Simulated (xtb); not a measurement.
# InH2F (SMILES [H][In]([H])[F]), step by step

We compute a geometry optimisation (singlet InH2F, GFN2-xTB), then a geometry optimisation (doublet BBrCl, GFN2-xTB), then a geometry optimisation (doublet InBH2BrClF, GFN2-xTB) of FH2In and its partners. 

Program for the calculation: xtb 6.7.1.

1 further run of the same task is left out (it didn't finish).

### Step 1. Starting point

InH2F: 4 atoms, total charge 0, spin state singlet. SMILES: `[H][In]([H])[F]`. Geometry: a GFN2-xTB relaxation, a rough one for these elements and not checked as a minimum. The run starts from this shape.

Bond lengths: In1–F4 1.946 Å, In1–H2 1.693 Å, In1–H3 1.691 Å. Angles: H2–In1–F4 114.4°, H3–In1–F4 114.5°, H2–In1–H3 131.1°.

### Step 2. A geometry optimisation at GFN2-xTB (run 1)

mol.xyz

```xyz
4
InH2F
In     0.069180     0.117330    -0.000190
H      1.751200    -0.073770     0.013580
H     -0.891440     1.509340    -0.018860
F     -0.928940    -1.552910     0.005460
```

Launch:

```sh
$ xtb mol.xyz --gfn 2 --opt tight | tee out.txt
```

The program printed (excerpt; [...] marks lines left out):

```text
* xtb version 6.7.1
[...]
          :  # basis functions                  16          :
[...]
          :  # electrons                        12          :
[...]
          :  Hamiltonian                  GFN2-xTB          :
[...]
          :  net charge                          0          :
          :  unpaired electrons                  0          :
[...]
   *** convergence criteria satisfied after 9 iterations ***
[...]
   *** GEOMETRY OPTIMIZATION CONVERGED AFTER 1 ITERATIONS ***
[...]
   *** convergence criteria satisfied after 3 iterations ***
[...]
         ::                     SUMMARY                     ::
         :::::::::::::::::::::::::::::::::::::::::::::::::::::
         :: total energy              -6.979014224274 Eh    ::
         :: gradient norm              0.000732665510 Eh/a0 ::
         :: HOMO-LUMO gap              4.364422434226 eV    ::
         ::.................................................::
         :: SCC energy                -6.988905585469 Eh    ::
         :: -> isotropic ES            0.035147379421 Eh    ::
         :: -> anisotropic ES          0.002481962570 Eh    ::
         :: -> anisotropic XC         -0.000346789565 Eh    ::
         :: -> dispersion             -0.000963738079 Eh    ::
         :: repulsion energy           0.009891361195 Eh    ::
         :: add. restraining           0.000000000000 Eh    ::
         :: total charge               0.000000000000 e     ::
         :::::::::::::::::::::::::::::::::::::::::::::::::::::
[...]
         6        2.0000           -0.4442592             -12.0889 (HOMO)
         7                         -0.2838696              -7.7245 (LUMO)
[...]
     #   Z          covCN         q      C6AA      α(0)
     1  49 In       2.503     0.329   272.734    31.526
     2   1 H        0.907     0.001     3.039     2.727
     3   1 H        0.907     0.002     3.031     2.723
     4   9 F        0.688    -0.332    12.705     4.208
[...]
     #   Z sym  total        # sym  WBO       # sym  WBO       # sym  WBO
 ---------------------------------------------------------------------------
     1  49 In   2.441 --     4 F    1.026     3 H    0.707     2 H    0.707
     2   1 H    1.000 --     1 In   0.707     3 H    0.218
     3   1 H    1.000 --     1 In   0.707     2 H    0.218
     4   9 F    1.176 --     1 In   1.026
 ---------------------------------------------------------------------------
[...]
molecular dipole:
                 x           y           z       tot (Debye)
 q only:        0.627       1.051      -0.004
   full:        0.671       1.128      -0.004       3.334
molecular quadrupole (traceless):
[...]
          | TOTAL ENERGY               -6.979014224274 Eh   |
          | GRADIENT NORM               0.000732665510 Eh/α |
          | HOMO-LUMO GAP               4.364422434226 eV   |
           -------------------------------------------------
[...]
```

Standard error:

```text
normal termination of xtb
```

It took 0.03 s on 1 thread of Intel Xeon 6975P-C (Granite Rapids), shared host.

### Step 3. BBrCl: a geometry optimisation at GFN2-xTB (run 2)

.CHRG

```
0
```

.UHF

```
1
```

input.xyz

```xyz
3

Cl    -0.13721     1.54919     0.08521
B     -0.49241    -0.05934    -0.27336
Br     0.62962    -1.48984     0.18815
```

Launch:

```sh
$ xtb input.xyz --gfn2 --opt tight -P 1 > input.out 2> xtb.err
```

The program printed (excerpt; [...] marks lines left out):

```text
* xtb version 6.7.1
[...]
          :  # basis functions                  24          :
[...]
          :  # electrons                        17          :
[...]
          :  Hamiltonian                  GFN2-xTB          :
[...]
          :  net charge                          0          :
          :  unpaired electrons                  1          :
[...]
   *** convergence criteria satisfied after 16 iterations ***
[...]
   *** GEOMETRY OPTIMIZATION CONVERGED AFTER 1 ITERATIONS ***
[...]
   *** convergence criteria satisfied after 3 iterations ***
[...]
         ::                     SUMMARY                     ::
         :::::::::::::::::::::::::::::::::::::::::::::::::::::
         :: total energy              -9.841677047952 Eh    ::
         :: gradient norm              0.000392802083 Eh/a0 ::
         :: HOMO-LUMO gap              1.625602002529 eV    ::
         ::.................................................::
         :: SCC energy                -9.859795599237 Eh    ::
         :: -> isotropic ES            0.023843786129 Eh    ::
         :: -> anisotropic ES         -0.001346945764 Eh    ::
         :: -> anisotropic XC         -0.009268632659 Eh    ::
         :: -> dispersion             -0.001826710182 Eh    ::
         :: repulsion energy           0.018118551285 Eh    ::
         :: add. restraining           0.000000000000 Eh    ::
         :: total charge               0.000000000000 e     ::
         :::::::::::::::::::::::::::::::::::::::::::::::::::::
[...]
         9        1.0000           -0.3340020              -9.0887 (HOMO)
        10                         -0.2742622              -7.4631 (LUMO)
[...]
     #   Z          covCN         q      C6AA      α(0)
     1  17 Cl       0.952    -0.157   104.078    15.608
     2   5 B        1.673     0.309    35.512    12.558
     3  35 Br       0.977    -0.152   189.203    22.178
[...]
molecular dipole:
                 x           y           z       tot (Debye)
 q only:       -0.428      -0.068      -0.239
   full:       -0.483       0.917      -0.167       2.667
molecular quadrupole (traceless):
[...]
          | TOTAL ENERGY               -9.841677047952 Eh   |
          | GRADIENT NORM               0.000392802083 Eh/α |
          | HOMO-LUMO GAP               1.625602002529 eV   |
           -------------------------------------------------
[...]
```

Standard error:

```text
normal termination of xtb
```

Run time: 0.034 s. Hardware: 1 thread of Intel Xeon 6975P-C (Granite Rapids), shared host.

(Continued in part 2 of 2.)
